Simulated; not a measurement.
# TiGe: under pressure

Aim: for TiGe, follow cell and modes under pressure.

Computed with an electronic-structure code (DFT PBEsol, scalar-relativistic, plane waves, PAW, unless a step's input says otherwise).

1 further run of the same task is left out (set aside as unsound or not needed).

## (1) The starting structure

Symmetry: F-43m, No. 216, cubic system. Conventional cell: a = 5.762 Å, b = 5.762 Å, c = 5.762 Å, α = 90.00°, β = 90.00°, γ = 90.00°. Ti (site symmetry -43m) is surrounded by 4 Ge at 2.49 Å. Ge (site symmetry -43m) is surrounded by 4 Ti at 2.49 Å.

Structure file:

```
Ti Ge
1.0
     0.00000    2.88081    2.88081
     2.88081    0.00000    2.88081
     2.88081    2.88081    0.00000
Ti Ge
1 1
Direct
  0.00000 0.00000 0.00000
  0.25000 0.25000 0.25000
```

This is a trial structure built by rule; it need not be a known or stable form of this composition.

This cell was relaxed beforehand with the same method: volume 23.91 Å³/atom, gap on the mesh 0.15 eV.

The cell was built by a swap of Si by Ti in SiGe; it need not be the stable form of this composition.

## (2) Relaxing at 22 GPa

What is minimised here is the enthalpy; the energy can go up as the cell is squeezed.

File input.yaml:

```yaml
crystal:
  lattice:
    - [0.0, 2.8808131461, 2.8808131461]
    - [2.8808131461, 0.0, 2.8808131461]
    - [2.8808131461, 2.8808131461, 0.0]
  atoms:
    - { symbol: Ti, position: [0.0, 0.0, 0.0] }
    - { symbol: Ge, position: [0.25, 0.25, 0.25] }
basis:
  ecutwfc: 420
kpoints:
  mp_grid: { grid: [10, 10, 10] }
hamiltonian:
  xc: pbesol
scf:
  occupations: { method: gaussian, width: 0.01 }
output:
  forces: true
  stress: true
  eigenvalues: true
relax:
  adjacent_minimum: "off"
  f_tol: 0.001
  max_steps: 60
  cell: { stress_tol: 0.02, p_target: 22.0 }
```

Log:

```text
Warning: RAYON_NUM_THREADS=1 ignored (pool sized by the plan → 1); use --threads N
Engine: dft, x86_64-unknown-linux-gnu
Pseudopotentials: kind: paw
Pseudopotential: Ti, paw, valence charge 12, recommended cutoff 420 eV (normal), Ti.paw
Pseudopotential: Ge, paw, valence charge 14, recommended cutoff 420 eV (normal), Ge.paw
Functional definition: PBEsol
  exchange = pbesol_x
  correlation = pbesol_c
Crystal: 2 atoms, lattice volume = 47.816 Å³
Basis set: ecut = 420 eV, 941 PW (Γ), exchange–correlation on 60×60×60 points (8 copies of the dense FFT grid, shifted against one another)
Bands: 17, of which v1, the nominal top of the filled ones, is band 13 counted from 1 (12 counted from 0)
Symmetry: 24 space group operations
Space group: F-43m (ITA 216), of the structure as read, at distance tolerance 3.6e-5 Å
k-points: 47 of 1000 (time reversal used)
Non-local potential: Ti, projectors of the file, l = 0: 3, l = 1: 2, l = 2: 3, l = 3: 1
Non-local potential: Ge, projectors of the file, l = 0: 2, l = 1: 2, l = 2: 3, l = 3: 1
PAW form: soft (Blöchl's): semilocal exchange-correlation on the pseudo side does not see the compensation charge
PAW frozen core: Ti, regenerated for the run's functional, and the local potential with it (the file was generated under x = pbe(κ = 0.804, μ = 0.2195149727645171), c = pbe(β = 0.06672455060314922))
PAW frozen core: Ge, regenerated for the run's functional, and the local potential with it (the file was generated under x = pbe(κ = 0.804, μ = 0.2195149727645171), c = pbe(β = 0.06672455060314922))
PAW one-centre angular grid: Ti, 590 points (default); XC on 64 Gauss nodes
PAW one-centre angular grid: Ge, 590 points (default); XC on 64 Gauss nodes
Initial density: superposition of atomic densities (neutral atoms: chi_scale 0, normalization atom), corrected by the library's trained network
Initial wavefunctions: pseudopotential atomic-orbital guess
Functional: x = pbesol(κ = 0.804, μ = 0.12345679012345678), c = pbesol(β = 0.046)
SCF iter   1: F=—  HF=-6726.452946 eV  |F-HF|=—  |Δ(HF+E_count)|=         —  Δρ=1.04e-2  dr2=6.72e-2  ethr=1.77e-3  ⟨swp⟩=5.5  Hψ=3510  notcnv=0
preconditioner: auto → none  [insulator: Δε(μ)=0.201 eV  Ē_g=4.720 eV  σ=0.010 eV  W_gap=1.00  n_scr=14 (ndim 8)  ℏωp=15.2 eV  f_vac=0.001  D(μ)=0.00/eV (n_scr^D=0)  ε∞_Penn≈11.4]
SCF iter   2: F=—  HF=-6726.443333 eV  |F-HF|=—  |Δ(HF+E_count)|=   9.61e-3  Δρ=2.97e-3  dr2=4.93e-3  ethr=2.59e-4  ⟨swp⟩=2.0  Hψ=1363  notcnv=0
SCF iter   3: F=—  HF=-6726.442894 eV  |F-HF|=—  |Δ(HF+E_count)|=   4.39e-4  Δρ=4.21e-4  dr2=3.67e-5  ethr=1.90e-5  ⟨swp⟩=2.0  Hψ=1123  notcnv=0
SCF iter   4: F=—  HF=-6726.442927 eV  |F-HF|=—  |Δ(HF+E_count)|=   3.29e-5  Δρ=1.54e-4  dr2=9.01e-6  ethr=1.41e-7  ⟨swp⟩=2.0  Hψ=1222  notcnv=0
SCF iter   5: F=—  HF=-6726.442921 eV  |F-HF|=—  |Δ(HF+E_count)|=   5.27e-6  Δρ=2.23e-5  dr2=1.42e-7  ethr=3.46e-8  ⟨swp⟩=2.0  Hψ=1222  notcnv=0
SCF iter   6: F=-6726.442922 eV  HF=-6726.442922 eV  |F-HF|=9.11e-9  |Δ(HF+E_count)|=   4.51e-8  Δρ=4.89e-6  dr2=1.34e-8  ethr=3.85e-10  ⟨swp⟩=5.0  Hψ=3226  notcnv=0
SCF 1 converged in 6 iterations: F = -6726.442922 eV  dr2 = 1.34e-8
relax step   1: F+E_penalty+E_count = -6726.44292152 eV  Δ(F+E_penalty+E_count) = +0.000e0 eV  max|allowed force component| = 1.168e-16 eV/Å  Δτ_max = 0.0000 Å  P = -0.005 GPa  Ω = 47.816 Å³  (6 SCF iters, dr2 threshold 1.00e-7 eV, accepted)
Crystal: 2 atoms, lattice volume = 41.158 Å³
Basis set: ecut = 420 eV, 821 PW (Γ), exchange–correlation on 60×60×60 points (8 copies of the dense FFT grid, shifted against one another)
Initial density: handed on by an earlier stage of this run
Initial wavefunctions: those handed on with the density
iter 1 solved again at ethr=9.18e-5 eV; its pass at ethr=3.10e-3 eV (dr2=2.39e-2 eV) is discarded
SCF iter   1: F=—  HF=-6726.205674 eV  |F-HF|=—  |Δ(HF+E_count)|=         —  Δρ=6.55e-3  dr2=2.33e-2  ethr=9.18e-5  ⟨swp⟩=1.0  Hψ=4665  notcnv=0
preconditioner: auto → none  [insulator: Δε(μ)=0.070 eV  Ē_g=16.179 eV  σ=0.010 eV  W_gap=0.50  n_scr=14 (ndim 8)  ℏωp=24.6 eV  f_vac=0.000  D(μ)=0.68/eV (n_scr^D=0)  ε∞_Penn≈3.3]
SCF iter   2: F=—  HF=-6726.202741 eV  |F-HF|=—  |Δ(HF+E_count)|=   2.93e-3  Δρ=2.19e-3  dr2=2.26e-3  ethr=8.96e-5  ⟨swp⟩=2.0  Hψ=1078  notcnv=0
SCF iter   3: F=—  HF=-6726.202767 eV  |F-HF|=—  |Δ(HF+E_count)|=   2.60e-5  Δρ=5.32e-4  dr2=6.74e-5  ethr=8.68e-6  ⟨swp⟩=3.0  Hψ=1413  notcnv=0
SCF iter   4: F=—  HF=-6726.202768 eV  |F-HF|=—  |Δ(HF+E_count)|=   1.31e-6  Δρ=1.48e-4  dr2=6.30e-6  ethr=2.59e-7  ⟨swp⟩=2.0  Hψ=1220  notcnv=0
SCF iter   5: F=—  HF=-6726.202771 eV  |F-HF|=—  |Δ(HF+E_count)|=   3.29e-6  Δρ=2.44e-5  dr2=1.05e-7  ethr=2.42e-8  ⟨swp⟩=2.0  Hψ=1219  notcnv=0
SCF iter   6: F=-6726.202772 eV  HF=-6726.202772 eV  |F-HF|=8.28e-11  |Δ(HF+E_count)|=   1.44e-7  Δρ=3.81e-6  dr2=2.87e-9  ethr=4.06e-10  ⟨swp⟩=4.3  Hψ=2585  notcnv=0
SCF 2 converged in 6 iterations: F = -6726.202772 eV  dr2 = 2.87e-9
relax step   2: F+E_penalty+E_count = -6726.20277155 eV  Δ(F+E_penalty+E_count) = +2.401e-1 eV  max|allowed force component| = 1.827e-16 eV/Å  Δτ_max = 0.0000 Å  P = +13.022 GPa  Ω = 41.158 Å³  energy of the carried Pulay correction = +5.775e-4 eV  (6 SCF iters, dr2 threshold 2.00e-7 eV, accepted)
Crystal: 2 atoms, lattice volume = 37.565 Å³
Basis set: ecut = 420 eV, 725 PW (Γ), exchange–correlation on 60×60×60 points (8 copies of the dense FFT grid, shifted against one another)
iter 1 solved again at ethr=7.70e-5 eV; its pass at ethr=3.10e-3 eV (dr2=2.00e-2 eV) is discarded
SCF iter   1: F=—  HF=-6725.789985 eV  |F-HF|=—  |Δ(HF+E_count)|=         —  Δρ=6.08e-3  dr2=1.97e-2  ethr=7.70e-5  ⟨swp⟩=1.0  Hψ=4521  notcnv=0
preconditioner: auto → none  [insulator: Δε(μ)=0.178 eV  Ē_g=16.552 eV  σ=0.010 eV  W_gap=0.88  n_scr=14 (ndim 8)  ℏωp=25.7 eV  f_vac=0.000  D(μ)=1.40/eV (n_scr^D=14)  ε∞_Penn≈3.4]
SCF iter   2: F=—  HF=-6725.786904 eV  |F-HF|=—  |Δ(HF+E_count)|=   3.08e-3  Δρ=1.87e-3  dr2=1.85e-3  ethr=7.58e-5  ⟨swp⟩=2.0  Hψ=1087  notcnv=0
SCF iter   3: F=—  HF=-6725.786741 eV  |F-HF|=—  |Δ(HF+E_count)|=   1.63e-4  Δρ=3.83e-4  dr2=3.21e-5  ethr=7.11e-6  ⟨swp⟩=2.4  Hψ=1233  notcnv=0
SCF iter   4: F=—  HF=-6725.786747 eV  |F-HF|=—  |Δ(HF+E_count)|=   6.05e-6  Δρ=1.05e-4  dr2=2.95e-6  ethr=1.24e-7  ⟨swp⟩=2.0  Hψ=1220  notcnv=0
iter 5 did not close the SCF: its close was put off for the readings that it lacked (scf_convergence_deferred on its scf_iter line)
SCF iter   5: F=-6725.786749 eV  HF=-6725.786749 eV  |F-HF|=3.33e-8  |Δ(HF+E_count)|=   2.14e-6  Δρ=1.54e-5  dr2=3.41e-8  ethr=1.13e-8  ⟨swp⟩=2.0  Hψ=1222  notcnv=0
SCF iter   6: F=-6725.786749 eV  HF=-6725.786749 eV  |F-HF|=1.15e-10  |Δ(HF+E_count)|=   6.57e-8  Δρ=3.14e-6  dr2=2.08e-9  ethr=1.31e-10  ⟨swp⟩=2.0  Hψ=2679  notcnv=0
SCF 3 converged in 6 iterations: F = -6725.786749 eV  dr2 = 2.08e-9
relax step   3: F+E_penalty+E_count = -6725.78674936 eV  Δ(F+E_penalty+E_count) = +4.160e-1 eV  max|allowed force component| = 1.272e-16 eV/Å  Δτ_max = 0.0000 Å  P = +24.857 GPa  Ω = 37.565 Å³  energy of the carried Pulay correction = +9.267e-4 eV  (6 SCF iters, dr2 threshold 2.00e-7 eV, accepted)
Crystal: 2 atoms, lattice volume = 38.374 Å³
Basis set: ecut = 420 eV, 749 PW (Γ), exchange–correlation on 60×60×60 points (8 copies of the dense FFT grid, shifted against one another)
iter 1 solved again at ethr=6.03e-6 eV; its pass at ethr=3.10e-3 eV (dr2=1.57e-3 eV) is discarded
SCF iter   1: F=—  HF=-6725.904466 eV  |F-HF|=—  |Δ(HF+E_count)|=         —  Δρ=1.60e-3  dr2=1.44e-3  ethr=6.03e-6  ⟨swp⟩=1.5  Hψ=4640  notcnv=0
preconditioner: auto → none  [insulator: Δε(μ)=0.165 eV  Ē_g=16.638 eV  σ=0.010 eV  W_gap=0.88  n_scr=14 (ndim 8)  ℏωp=25.4 eV  f_vac=0.000  D(μ)=1.40/eV (n_scr^D=14)  ε∞_Penn≈3.3]
SCF iter   2: F=—  HF=-6725.904236 eV  |F-HF|=—  |Δ(HF+E_count)|=   2.30e-4  Δρ=4.77e-4  dr2=1.28e-4  ethr=5.54e-6  ⟨swp⟩=2.0  Hψ=1091  notcnv=0
SCF iter   3: F=—  HF=-6725.904222 eV  |F-HF|=—  |Δ(HF+E_count)|=   1.46e-5  Δρ=1.02e-4  dr2=2.31e-6  ethr=4.92e-7  ⟨swp⟩=2.6  Hψ=1269  notcnv=0
SCF iter   4: F=—  HF=-6725.904222 eV  |F-HF|=—  |Δ(HF+E_count)|=   1.09e-7  Δρ=2.76e-5  dr2=2.14e-7  ethr=8.87e-9  ⟨swp⟩=2.0  Hψ=1220  notcnv=0
iter 5 did not close the SCF: its close was put off for the readings that it lacked (scf_convergence_deferred on its scf_iter line)
SCF iter   5: F=-6725.904222 eV  HF=-6725.904222 eV  |F-HF|=5.85e-9  |Δ(HF+E_count)|=   1.52e-7  Δρ=4.44e-6  dr2=2.84e-9  ethr=8.24e-10  ⟨swp⟩=2.0  Hψ=1222  notcnv=0
SCF iter   6: F=-6725.904222 eV  HF=-6725.904222 eV  |F-HF|=2.00e-11  |Δ(HF+E_count)|=   6.92e-9  Δρ=7.55e-7  dr2=1.20e-10  ethr=1.09e-11  ⟨swp⟩=1.0  Hψ=2209  notcnv=0
SCF 4 converged in 6 iterations: F = -6725.904222 eV  dr2 = 1.20e-10
relax step   4: F+E_penalty+E_count = -6725.90422178 eV  Δ(F+E_penalty+E_count) = -1.175e-1 eV  max|allowed force component| = 1.422e-16 eV/Å  Δτ_max = 0.0000 Å  P = +21.772 GPa  Ω = 38.374 Å³  energy of the carried Pulay correction = +8.456e-4 eV  (6 SCF iters, dr2 threshold 2.00e-7 eV, accepted)
Crystal: 2 atoms, lattice volume = 38.313 Å³
iter 1 solved again at ethr=3.25e-8 eV; its pass at ethr=3.10e-3 eV (dr2=8.44e-6 eV) is discarded
SCF iter   1: F=—  HF=-6725.895912 eV  |F-HF|=—  |Δ(HF+E_count)|=         —  Δρ=1.15e-4  dr2=7.38e-6  ethr=3.25e-8  ⟨swp⟩=2.1  Hψ=4217  notcnv=0
preconditioner: auto → none  [insulator: Δε(μ)=0.167 eV  Ē_g=16.605 eV  σ=0.010 eV  W_gap=0.88  n_scr=14 (ndim 8)  ℏωp=25.5 eV  f_vac=0.000  D(μ)=1.40/eV (n_scr^D=14)  ε∞_Penn≈3.3]
SCF iter   2: F=—  HF=-6725.895911 eV  |F-HF|=—  |Δ(HF+E_count)|=   1.21e-6  Δρ=3.38e-5  dr2=6.39e-7  ethr=2.84e-8  ⟨swp⟩=2.0  Hψ=893  notcnv=0
iter 3 did not close the SCF: its close was put off for the readings that it lacked (scf_convergence_deferred on its scf_iter line)
SCF iter   3: F=-6725.895911 eV  HF=-6725.895911 eV  |F-HF|=1.70e-8  |Δ(HF+E_count)|=   7.35e-8  Δρ=8.59e-6  dr2=1.82e-8  ethr=2.46e-9  ⟨swp⟩=3.0  Hψ=1245  notcnv=0
iter 4 did not close the SCF: its close was put off for the readings that it lacked (scf_convergence_deferred on its scf_iter line)
SCF iter   4: F=-6725.895911 eV  HF=-6725.895911 eV  |F-HF|=6.26e-10  |Δ(HF+E_count)|=   3.52e-9  Δρ=2.05e-6  dr2=1.12e-9  ethr=7.00e-11  ⟨swp⟩=2.0  Hψ=1220  notcnv=0
iter 5 did not close the SCF: its close was put off for the readings that it lacked (scf_convergence_deferred on its scf_iter line)
SCF iter   5: F=-6725.895911 eV  HF=-6725.895911 eV  |F-HF|=2.18e-11  |Δ(HF+E_count)|=   1.07e-9  Δρ=3.80e-7  dr2=2.72e-11  ethr=4.29e-12  ⟨swp⟩=2.0  Hψ=1222  notcnv=0
SCF iter   6: F=-6725.895911 eV  HF=-6725.895911 eV  |F-HF|=9.09e-13  |Δ(HF+E_count)|=  3.46e-11  Δρ=6.55e-8  dr2=1.36e-12  ethr=1.00e-12  ⟨swp⟩=1.0  Hψ=1786  notcnv=0
SCF 5 converged in 6 iterations: F = -6725.895911 eV  dr2 = 1.36e-12
relax step   5: F+E_penalty+E_count = -6725.89591121 eV  Δ(F+E_penalty+E_count) = +8.311e-3 eV  max|allowed force component| = 2.186e-16 eV/Å  Δτ_max = 0.0000 Å  P = +21.995 GPa  Ω = 38.313 Å³  energy of the carried Pulay correction = +8.516e-4 eV  (6 SCF iters, dr2 threshold 1.30e-7 eV, accepted)
Basis set: ecut = 420 eV, 725 PW (Γ), exchange–correlation on 54×54×54 points (8 copies of the dense FFT grid, shifted against one another)
Initial wavefunctions: pseudopotential atomic-orbital guess (no wavefunctions were taken with the density)
iter 1 solved again at ethr=4.53e-8 eV; its pass at ethr=3.10e-3 eV (dr2=1.18e-5 eV) is discarded
SCF iter   1: F=—  HF=-6725.894791 eV  |F-HF|=—  |Δ(HF+E_count)|=         —  Δρ=1.61e-4  dr2=1.37e-6  ethr=4.53e-8  ⟨swp⟩=3.0  Hψ=5664  notcnv=0
preconditioner: auto → none  [insulator: Δε(μ)=0.167 eV  Ē_g=16.608 eV  σ=0.010 eV  W_gap=0.88  n_scr=14 (ndim 8)  ℏωp=25.5 eV  f_vac=0.000  D(μ)=1.40/eV (n_scr^D=14)  ε∞_Penn≈3.3]
SCF iter   2: F=—  HF=-6725.894789 eV  |F-HF|=—  |Δ(HF+E_count)|=   2.56e-6  Δρ=1.00e-4  dr2=1.05e-6  ethr=5.29e-9  ⟨swp⟩=2.0  Hψ=1355  notcnv=0
SCF iter   3: F=—  HF=-6725.894789 eV  |F-HF|=—  |Δ(HF+E_count)|=   4.61e-7  Δρ=2.39e-5  dr2=6.35e-8  ethr=4.06e-9  ⟨swp⟩=2.0  Hψ=1220  notcnv=0
SCF iter   4: F=—  HF=-6725.894789 eV  |F-HF|=—  |Δ(HF+E_count)|=   4.36e-9  Δρ=3.72e-6  dr2=2.22e-9  ethr=2.44e-10  ⟨swp⟩=2.0  Hψ=1222  notcnv=0
SCF iter   5: F=—  HF=-6725.894789 eV  |F-HF|=—  |Δ(HF+E_count)|=  4.26e-10  Δρ=3.88e-7  dr2=2.24e-11  ethr=8.53e-12  ⟨swp⟩=2.0  Hψ=983  notcnv=0
SCF iter   6: F=-6725.894789 eV  HF=-6725.894789 eV  |F-HF|=9.09e-13  |Δ(HF+E_count)|=  1.27e-11  Δρ=5.03e-8  dr2=9.60e-13  ethr=1.00e-12  ⟨swp⟩=5.0  Hψ=2916  notcnv=0
SCF 6 converged in 6 iterations: F = -6725.894789 eV  dr2 = 9.60e-13
relax step   6: F+E_penalty+E_count = -6725.89478922 eV  Δ(F+E_penalty+E_count) = +1.122e-3 eV  max|allowed force component| = 2.128e-16 eV/Å  Δτ_max = 0.0000 Å  P = +22.004 GPa  Ω = 38.313 Å³  stress off target by 3.61e-3 GPa  SCF on the basis re-selected at this cell (its energy is not comparable with the rows above)  (6 SCF iters)
basis re-selected at this cell: Δ(F+E_penalty+E_count) = +1.122e-3 eV, ΔP = +0.008 GPa vs the last step (what re-selecting the basis moved, of the pressure what is left beyond the Pulay correction that the steps carried, after the strain that the cell walked since its last selection, with what the two solves' SCF thresholds leave and, on support functions, any second-order correction that the steps lacked; it is no measure of the basis error at this ecutwfc). The dense FFT grid was sized anew with the basis: this SCF ran on 27×27×27 points, the steps before it on 30×30×30, so part of this shift can come from that change (see relax.cell in the input reference). This SCF's stress stands 3.61e-3 GPa from its target on what of the cell is left free (relax.cell.stress_tol is 2.00e-2 GPa) and its largest allowed force component is 2.13e-16 eV/Å (relax.f_tol is 1.00e-3 eV/Å): within both
SCF converged after 6 iterations
Free energy (F): -6725.894789 eV
Harris-Foulkes:  -6725.894789 eV  (|F-HF|=9.09e-13)
Internal energy: -6725.894719 eV  (E = F + TS)
E sigma→0 (E₀):  -6725.894754 eV
Entropy (-TS):   -0.000070 eV (-0.035 meV/atom)
Fermi energy:    10.145471 eV
--- Per-component energies (eV) ---
  E_band       = -301.977721
  E_kinetic    = 391.024121
  E_local      = -3375.550789  (includes V_loc(G=0)·N_el)
  E_nonlocal   = 430.516493
  E_hartree    = 1461.798626
  E_xc         = -174.249785
  E_vxc        = -189.483669  (∫ρ·V_xc dr)
  E_paw        = -3000.678396  (= ΣΔE_a)
  E_vpaw       = -482.081484  (= ΣTr[D̂ρ^β])
  E_aug_tail   = 0.000396  (compensation charges beyond the density's cutoff)
  E_ewald      = -2459.812706
  E_core_change = 1.057321  (= ΣΔE_core)
  E_smearing   = -0.000070  (= −TS)
  E_closure    = -0.000000  (closes the sum)
  Σ components = -6725.894789   (vs F -6725.894789, Δ=0.00e0)
--- Forces (eV/Å), atoms counted from 1 ---
  atom   1  Ti    -0.00000000    -0.00000000    -0.00000000
  atom   2  Ge    -0.00000000    -0.00000000    -0.00000000
  max |Σ_I F_I| component: 5.74e-16 eV/Å
--- Stress (GPa, compression-positive) ---
       22.003612       0.000000      -0.000000
        0.000000      22.003612       0.000000
        0.000000       0.000000      22.003612
  P = ⅓ Tr σ = 22.0036 GPa (220.036 kbar)
--- Band table (eV; the first three rows and the last of 47) ---
  k-point 0: bands = ["-46.1197", "-22.5574", "-22.5574", "-22.5574", "-13.0583", "-13.0583", "-13.0583", "-13.0578", "-13.0578", "0.4968", "8.8419", "8.8419", "8.8419", "11.4393", "11.4393", "16.4961", "18.1667"]
  k-point 1: bands = ["-46.1192", "-22.5623", "-22.5579", "-22.5579", "-13.0623", "-13.0623", "-13.0613", "-13.0542", "-13.0542", "0.6319", "8.6473", "8.8959", "8.8959", "11.4001", "11.4001", "16.3691", "17.6170"]
  k-point 2: bands = ["-46.1180", "-22.5752", "-22.5593", "-22.5593", "-13.0691", "-13.0656", "-13.0656", "-13.0518", "-13.0518", "1.0130", "8.1707", "9.0221", "9.0221", "11.3499", "11.3499", "15.0838", "17.2888"]
  k-point 46: bands = ["-46.1132", "-22.5976", "-22.5841", "-22.5723", "-13.0873", "-13.0799", "-13.0781", "-13.0504", "-13.0474", "2.9802", "7.4216", "8.9323", "9.7747", "10.4425", "11.6153", "12.2141", "12.8557"]
--- Relaxed structure (5 steps of the walk, 5 accepted, 1 SCFs on fresh bases) ---
  F+E_penalty+E_count = -6725.89478922 eV   max|allowed force component| = 2.128e-16 eV/Å   (the final SCF, on the basis selected at the relaxed cell)
  cell:  # Å, volume = 38.3128 Å³
    - [2.958500386600002e-33, 2.6757040764934703, 2.6757040764934703]
    - [2.6757040764934703, 8.385071601633805e-33, 2.6757040764934703]
    - [2.6757040764934703, 2.6757040764934703, 8.127118392468466e-33]
  atoms:
    - { symbol: Ti, position: [-4.846892661438435e-34, 9.192382633762547e-34, 6.46252354858458e-34] }
    - { symbol: Ge, position: [0.24999999999999997, 0.24999999999999997, 0.24999999999999997] }
```

Wall time 26 s (1 thread of an x86-64 CPU, shared host); peak memory 0.51 GiB.

The steps of the relaxation:

| step | energy from step 1 (eV/cell) | largest force component (eV/Å) | pressure (GPa) | volume (Å³) |
| --- | --- | --- | --- | --- |
| 1 | 0.0000 | 0.0000 | -0.01 | 47.82 |
| 2 | 0.2401 | 0.0000 | 13.02 | 41.16 |
| 3 | 0.6562 | 0.0000 | 24.86 | 37.57 |
| 4 | 0.5387 | 0.0000 | 21.77 | 38.37 |
| 5 | 0.5470 | 0.0000 | 22.00 | 38.31 |
| 6 | 0.5481 | 0.0000 | 22.00 | 38.31 |

Step 1 is the start. Step 6 repeats the geometry before it on a plane-wave basis chosen anew for that cell, so its energy need not be comparable with the rows above.

Lengths and angles in the start's conventional setting:

«Before» is this run's own start.

|  | before | after | change |
| --- | --- | --- | --- |
| a (Å) | 5.762 | 5.351 | -7.1 % |
| b (Å) | 5.762 | 5.351 | -7.1 % |
| c (Å) | 5.762 | 5.351 | -7.1 % |
| volume (Å³/atom) | 23.91 | 19.16 | -19.9 % |
| shortest distance (Å) | 2.495 | 2.317 | -7.1 % |
| space group (0.01 Å) | F-43m | F-43m | same |

The run keeps the 24 symmetry operations of the start, so it could not have lowered the symmetry.

## (3) Phonons at Γ at 22 GPa

File input.yaml:

```yaml
crystal:
  lattice:
    - [0.0, 2.6757040765, 2.6757040765]
    - [2.6757040765, 0.0, 2.6757040765]
    - [2.6757040765, 2.6757040765, 0.0]
  atoms:
    - { symbol: Ti, position: [0.0, 0.0, 0.0] }
    - { symbol: Ge, position: [0.25, 0.25, 0.25] }
basis:
  ecutwfc: 420
kpoints:
  mp_grid: { grid: [10, 10, 10] }
hamiltonian:
  xc: pbesol
scf:
  occupations: { method: gaussian, width: 0.01 }
output:
  eigenvalues: true
phonons:
  method: dfpt
  eigenvectors: true
```

Log, shortened:

```text
Warning: RAYON_NUM_THREADS=1 ignored (pool sized by the plan → 1); use --threads N
zone centre: on kpoints.mp_grid the ground state, and the responses unless they are solved on pairs of k-points, stand on 102 of the mesh's 1000 k-points, reduced under 8 symmetry operations, with k and −k counted as one. Each operation leaves every solved displacement unchanged or reverses it
[...]
Pseudopotentials: kind: paw
Pseudopotential: Ti, paw, valence charge 12, recommended cutoff 420 eV (normal), Ti.paw
Pseudopotential: Ge, paw, valence charge 14, recommended cutoff 420 eV (normal), Ge.paw
Functional definition: PBEsol
[...]
Crystal: 2 atoms, lattice volume = 38.313 Å³
Basis set: ecut = 420 eV, 725 PW (Γ), exchange–correlation on 54×54×54 points (8 copies of the dense FFT grid, shifted against one another)
Bands: 17, of which v1, the nominal top of the filled ones, is band 13 counted from 1 (12 counted from 0)
[...]
SCF converged after 8 iterations
Free energy (F): -6725.894789 eV
[...]
E sigma→0 (E₀):  -6725.894754 eV
Entropy (-TS):   -0.000070 eV (-0.035 meV/atom)
Fermi energy:    10.145471 eV
[...]
--- Band table (eV; the first three rows and the last of 102) ---
  k-point 0: bands = ["-46.1197", "-22.5574", "-22.5574", "-22.5574", "-13.0583", "-13.0583", "-13.0583", "-13.0578", "-13.0578", "0.4968", "8.8419", "8.8419", "8.8419", "11.4393", "11.4393", "16.4961", "18.1667"]
[...]
--- Phonons (Γ-DFPT): 2 representative perturbations + reference, on 102 of 1000 k-points (Σ response iterations 6) ---
  k mesh reduced under 8 symmetry operations, with k and −k counted as one. Each operation leaves every solved displacement unchanged or reverses it
  ASR residual: 1.834e-5 → 0.000e0 eV/Å²; symmetrization residual: 4.728e-6 eV/Å²
  ASR residual per site (eV/Å²): 1.83e-5 1.12e-5
  Γ frequencies (cm⁻¹): 0.00 0.00 0.00 338.54 338.54 338.54
  non-analytic LO–TO correction: not included (Born effective charges unavailable; polar crystals: no LO–TO splitting at Γ)
```

Run time: 15 s. Hardware: 1 thread of an x86-64 CPU, shared host; peak memory 0.68 GiB.

Optical levels at the zone centre, without the three acoustic modes (i: imaginary):

```
cm⁻¹   meV  modes
 339  42.0      3
```

## (4) The pressures side by side

– marks what wasn't computed in this session; modes, where two pressures or more have them, stand by rank, without the LO field. With fixed occupations a gap that closes under pressure can go unseen.

|  | 0 GPa | 22 GPa |
| --- | --- | --- |
| volume (Å³/atom) | 23.91 | 19.16 |
| gap on the mesh (eV) | 0.15 | 0.00 |

## (5) Results

| quantity | value |
| --- | --- |
| optical modes at Γ at 22 GPa | 339 cm⁻¹ |
| volume at 22 GPa | 0.801 of that at rest |

What this shows: All optical modes at Γ at 22 GPa are real, so no distortion that keeps the cell lowers the energy to second order; that says nothing of other wave vectors. At 22 GPa the volume is 19.9 % smaller. The gap on the mesh closes. Other phases may be more stable at such pressures.
